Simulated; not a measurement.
# LuP: how the settings move a single-point run, part 2 of 2

How sensitive is a single-point run of LuP to its settings? A reference run comes first, then six runs with altered input. The cell is built on a prototype (CsCl type) and needn't be the phase found in nature.

Reference level DFT, PBE, plane waves, PAW. The steps go on from the part before.

### Step 7. Changed: ecutwfc 250

Contents of input.yaml:

```yaml
crystal:
  lattice:
    - [3.392795429, 0.0, 0.0]
    - [0.0, 3.392795429, 0.0]
    - [0.0, 0.0, 3.392795429]
  atoms:
    - { symbol: Lu, position: [0.0, 0.0, 0.0] }
    - { symbol: P, position: [0.5, 0.5, 0.5] }
kpoints:
  mp_grid: { grid: [6, 6, 6] }
hamiltonian:
  xc: pbe
scf:
  occupations: { method: fermi_dirac, width: 0.02 }
  n_extra_bands: 4
output:
  forces: true
  stress: true
  eigenvalues: true
basis:
  ecutwfc: 250
```

Launch:

```sh
$ dft run input.yaml --threads 4 --pin off --max-ram 3686MiB --backend cpu --events-out ev --progress --plain --runs-dir out
```

Output, shortened:

```text
Warning: basis.ecutwfc = 250 eV is below the records' recommended 420 eV, and the density's cutoff is lower with it unless basis.ecutrho_ratio is high enough to keep the records' density cutoff: compare with a run at a higher cutoff
Warning: RAYON_NUM_THREADS=4 ignored (pool sized by the plan → 4); use --threads N
scf.n_extra_bands = 4 over 15 filled bands (N_el = 30.0): the run solves 19 bands
[...]
Pseudopotentials: kind: paw
Pseudopotential: Lu, paw, valence charge 25, recommended cutoff 420 eV (normal), Lu.paw
Pseudopotential: P, paw, valence charge 5, recommended cutoff 420 eV (normal), P.paw
Functional definition: PBE
[...]
Crystal: 2 atoms, lattice volume = 39.055 Å³
Basis set: ecut = 250 eV, 365 PW (Γ), exchange–correlation on 36×36×36 points (8 copies of the dense FFT grid, shifted against one another)
Bands: 19, of which v1, the nominal top of the filled ones, is band 15 counted from 1 (14 counted from 0)
Symmetry: 48 space group operations
Space group: Pm-3m (ITA 221), of the structure as read, at distance tolerance 3.4e-5 Å
k-points: 20 of 216
[...]
SCF iter   1: F=—  HF=-15489.214645 eV  |F-HF|=—  |Δ(HF+E_count)|=         —  Δρ=7.51e-3  dr2=2.08e-2  ethr=1.77e-3  ⟨swp⟩=5.2  Hψ=1601  notcnv=0
[...]
SCF iter   7: F=-15489.032149 eV  HF=-15489.032149 eV  |F-HF|=4.80e-9  |Δ(HF+E_count)|=   4.21e-8  Δρ=5.49e-6  dr2=8.71e-9  ethr=3.33e-10  ⟨swp⟩=5.5  Hψ=1654  notcnv=0
[...]
SCF converged after 7 iterations
Free energy (F): -15489.032149 eV
[...]
E sigma→0 (E₀):  -15489.031713 eV
Entropy (-TS):   -0.000870 eV (-0.435 meV/atom)
Fermi energy:    14.383978 eV
[...]
--- Forces (eV/Å), atoms counted from 1 ---
  atom   1  Lu    -0.00000000    -0.00000000     0.00000000
  atom   2  P      0.00000000    -0.00000000     0.00000000
[...]
--- Stress (GPa, compression-positive) ---
        2.590192      -0.000000       0.000000
        0.000000       2.590192       0.000000
        0.000000       0.000000       2.590192
  P = ⅓ Tr σ = 2.5902 GPa (25.902 kbar)
--- Band table (eV; the first three rows and the last of 20) ---
  k-point 0: bands = ["-42.1760", "-12.6241", "-12.6241", "-12.6241", "2.4763", "8.0481", "8.0481", "8.0481", "8.0625", "8.0625", "8.0625", "8.0925", "13.5783", "13.5783", "14.5752", "14.5752", "14.5752", "17.9419", "19.0633"]
[...]
```

It took 1.5 s on 4 threads of an x86-64 CPU, shared host; peak memory 0.31 GiB.

Changing the cutoff moves the energy by +507.6 meV/atom, and the pressure goes from 0.9 to 2.6 GPa. The lower cutoff gives the higher energy: the smaller basis describes the state less well. The log warns that the cutoff is under what these potentials recommend, so the shift is basis error.

### Step 8. The same system, input altered

Contents of input.yaml:

```yaml
crystal:
  lattice:
    - [3.392795429, 0.0, 0.0]
    - [0.0, 3.392795429, 0.0]
    - [0.0, 0.0, 3.392795429]
  atoms:
    - { symbol: Lu, position: [0.0, 0.0, 0.0] }
    - { symbol: P, position: [0.5, 0.5, 0.5] }
kpoints:
  mp_grid: { grid: [6, 6, 6] }
hamiltonian:
  xc: pbe
scf:
  occupations: { method: fermi_dirac, width: 0.02 }
  n_extra_bands: 4
  convergence: { dr2_threshold: 0.0001 }
  max_iter: 89
output:
  forces: true
  stress: true
  eigenvalues: true
```

Launch:

```sh
$ dft run input.yaml --threads 4 --pin off --max-ram 3686MiB --backend cpu --events-out ev --progress --plain --runs-dir out
```

Output, shortened:

```text
Warning: scf.convergence.dr2_threshold = 1e-4 eV is looser than this run's default, which is 1e-7 eV or tighter. The error in the forces grows as the threshold's square root, so leave the key out unless less accurate forces are enough
Warning: output.stress: scf.convergence.dr2_threshold = 1e-4 eV is looser than the 2e-10 eV advised for a printed stress (1e-10 eV for each atom of the cell: 2). What an SCF threshold leaves in a stress goes as its square root, and in the free energy as the threshold itself, and one [...]
Warning: RAYON_NUM_THREADS=4 ignored (pool sized by the plan → 4); use --threads N
scf.n_extra_bands = 4 over 15 filled bands (N_el = 30.0): the run solves 19 bands
[...]
[... 4 set-up lines as earlier in the session ...]
[...]
Crystal: 2 atoms, lattice volume = 39.055 Å³
Basis set: ecut = 420 eV, 751 PW (Γ), exchange–correlation on 48×48×48 points (8 copies of the dense FFT grid, shifted against one another)
Bands: 19, of which v1, the nominal top of the filled ones, is band 15 counted from 1 (14 counted from 0)
[... 2 set-up lines as earlier in the session ...]
k-points: 20 of 216
[...]
SCF iter   1: F=—  HF=-15490.051204 eV  |F-HF|=—  |Δ(HF+E_count)|=         —  Δρ=3.93e-3  dr2=9.74e-3  ethr=1.77e-3  ⟨swp⟩=5.9  Hψ=2238  notcnv=0
[...]
SCF iter   6: F=-15490.047384 eV  HF=-15490.047384 eV  |F-HF|=4.44e-8  |Δ(HF+E_count)|=   2.69e-7  Δρ=1.81e-5  dr2=5.75e-8  ethr=1.24e-9  ⟨swp⟩=4.6  Hψ=2275  notcnv=0
[...]
SCF converged after 6 iterations
Free energy (F): -15490.047384 eV
[...]
E sigma→0 (E₀):  -15490.046930 eV
Entropy (-TS):   -0.000909 eV (-0.455 meV/atom)
Fermi energy:    14.406564 eV
[...]
--- Forces (eV/Å), atoms counted from 1 ---
  atom   1  Lu    -0.00000000     0.00000000     0.00000000
  atom   2  P      0.00000000     0.00000000    -0.00000000
[...]
--- Stress (GPa, compression-positive) ---
        0.850919       0.000000       0.000000
       -0.000000       0.850919       0.000000
        0.000000       0.000000       0.850919
  P = ⅓ Tr σ = 0.8509 GPa (8.509 kbar)
--- Band table (eV; the first three rows and the last of 20) ---
  k-point 0: bands = ["-41.9218", "-12.4857", "-12.4857", "-12.4857", "2.4752", "9.2991", "9.2991", "9.2991", "9.3151", "9.3151", "9.3151", "9.3559", "13.5912", "13.5912", "14.6110", "14.6110", "14.6110", "17.9033", "19.0697"]
[...]
```

Run time: 1.7 s. Hardware: 4 threads of an x86-64 CPU, shared host; peak memory 0.33 GiB.

### Step 9. Can this result be trusted?

This run ends as converged, with warnings (force scf threshold loose, stress scf threshold loose). Its log warns: «scf.convergence.dr2_threshold = 1e-4 eV is looser than this run's default, which is 1e-7 eV or tighter. The error in the forces grows as the threshold's square root ...»

The threshold asked is loose, but the program put off the close and ended at dr2 = 5.7e-8, so little accuracy was lost here.

To undo it: delete scf.convergence.dr2_threshold (the default then holds).

Energy and cycle count are those of the reference, so the change (convergence setting) left the result and the number of cycles as they were.

### Step 10. Variant: mixing.ndim 30

Contents of input.yaml:

```yaml
crystal:
  lattice:
    - [3.392795429, 0.0, 0.0]
    - [0.0, 3.392795429, 0.0]
    - [0.0, 0.0, 3.392795429]
  atoms:
    - { symbol: Lu, position: [0.0, 0.0, 0.0] }
    - { symbol: P, position: [0.5, 0.5, 0.5] }
kpoints:
  mp_grid: { grid: [6, 6, 6] }
hamiltonian:
  xc: pbe
scf:
  occupations: { method: fermi_dirac, width: 0.02 }
  n_extra_bands: 4
  mixing: { ndim: 30 }
  max_iter: 95
output:
  forces: true
  stress: true
  eigenvalues: true
```

Launch:

```sh
$ dft run input.yaml --threads 4 --pin off --max-ram 3686MiB --backend cpu --events-out ev --progress --plain --runs-dir out
```

Output, shortened:

```text
Warning: RAYON_NUM_THREADS=4 ignored (pool sized by the plan → 4); use --threads N
scf.n_extra_bands = 4 over 15 filled bands (N_el = 30.0): the run solves 19 bands
[...]
[... 4 set-up lines as earlier in the session ...]
[...]
Crystal: 2 atoms, lattice volume = 39.055 Å³
Basis set: ecut = 420 eV, 751 PW (Γ), exchange–correlation on 48×48×48 points (8 copies of the dense FFT grid, shifted against one another)
Bands: 19, of which v1, the nominal top of the filled ones, is band 15 counted from 1 (14 counted from 0)
[... 2 set-up lines as earlier in the session ...]
k-points: 20 of 216
[...]
SCF iter   1: F=—  HF=-15490.051204 eV  |F-HF|=—  |Δ(HF+E_count)|=         —  Δρ=3.93e-3  dr2=9.74e-3  ethr=1.77e-3  ⟨swp⟩=5.9  Hψ=2238  notcnv=0
[...]
SCF iter   6: F=-15490.047384 eV  HF=-15490.047384 eV  |F-HF|=4.46e-8  |Δ(HF+E_count)|=   3.76e-6  Δρ=1.83e-5  dr2=5.86e-8  ethr=3.33e-10  ⟨swp⟩=9.5  Hψ=2706  notcnv=0
[...]
SCF converged after 6 iterations
Free energy (F): -15490.047384 eV
[...]
E sigma→0 (E₀):  -15490.046930 eV
Entropy (-TS):   -0.000909 eV (-0.455 meV/atom)
Fermi energy:    14.406563 eV
[...]
--- Forces (eV/Å), atoms counted from 1 ---
  atom   1  Lu     0.00000000     0.00000000    -0.00000000
  atom   2  P      0.00000000    -0.00000000    -0.00000000
[...]
--- Stress (GPa, compression-positive) ---
        0.851005       0.000000       0.000000
       -0.000000       0.851005       0.000000
        0.000000       0.000000       0.851005
  P = ⅓ Tr σ = 0.8510 GPa (8.510 kbar)
--- Band table (eV; the first three rows and the last of 20) ---
  k-point 0: bands = ["-41.9218", "-12.4857", "-12.4857", "-12.4857", "2.4752", "9.2991", "9.2991", "9.2991", "9.3151", "9.3151", "9.3151", "9.3559", "13.5912", "13.5912", "14.6110", "14.6110", "14.6110", "17.9033", "19.0697"]
[...]
```

Wall time 1.6 s (4 threads of an x86-64 CPU, shared host); peak memory 0.33 GiB.

Energy and cycle count are those of the reference, so the change (mixing) left the result and the number of cycles as they were.

### Step 11. Comparison

This closing draws on all 2 parts.

```
                                                           run     ending        energy change  pressure (GPa)  gap (eV)  force (eV/Å)  cycles   time
                                                     reference  converged                    0             0.9      0.00          0.00       6  1.6 s
1: occupations.method methfessel_paxton, occupations.width 0.2  converged  +0.4 meV/atom (σ→0)             0.8      0.00          0.00       7  1.8 s
                                      2: preconditioner kerker  converged         0.0 meV/atom             0.9      0.00          0.00       7  1.7 s
             3: spin_polarized true, initial_magnetization 2.0  converged         0.0 meV/atom             0.9      0.00          0.00      12    4 s
                                                4: ecutwfc 250  converged      +507.6 meV/atom             2.6      0.00          0.00       7  1.5 s
                                       5: dr2_threshold 0.0001  converged         0.0 meV/atom             0.9      0.00          0.00       6  1.7 s
                                             6: mixing.ndim 30  converged         0.0 meV/atom             0.9      0.00          0.00       6  1.6 s
```

Residual by cycle in the longest SCF loop of each run; runs are numbered as in the table. The quantity is the density residual dr2, in eV.

```
cycle  reference    run 1    run 2    run 3    run 4    run 5    run 6
    1    0.00974   0.0132  0.00974    0.359   0.0208  0.00974  0.00974
    2    0.00131  0.00375  0.00335    0.122    0.103  0.00131  0.00131
    3     1.6e-4  0.00112   4.7e-4   0.0599  0.00693   1.6e-4   1.6e-4
    4     7.9e-5   5.5e-5   6.0e-5   0.0398  0.00143   7.9e-5   7.9e-5
    5     3.7e-7   1.6e-6   3.2e-6  0.00146   4.6e-5   3.7e-7   3.7e-7
    6     5.9e-8   1.7e-7   4.3e-7   8.3e-4   7.4e-7   5.7e-8   5.9e-8
    7          -   1.3e-9   2.1e-8   1.1e-4   8.7e-9        -        -
    8          -        -        -   2.6e-6        -        -        -
    9          -        -        -   9.7e-7        -        -        -
   10          -        -        -   9.6e-9        -        -        -
   11          -        -        -  7.5e-10        -        -        -
   12          -        -        -  5.8e-12        -        -        -
```

**Reading.** Run 4 ran under the cutoff that the potentials recommend, as the log warns, so basis error is mixed into its values, and swamps them where the cutoff is far short. Of the variants the dearest is «spin_polarized true, initial_magnetization 2.0» (4 s), the cheapest «ecutwfc 250» (1.5 s), on a shared host.
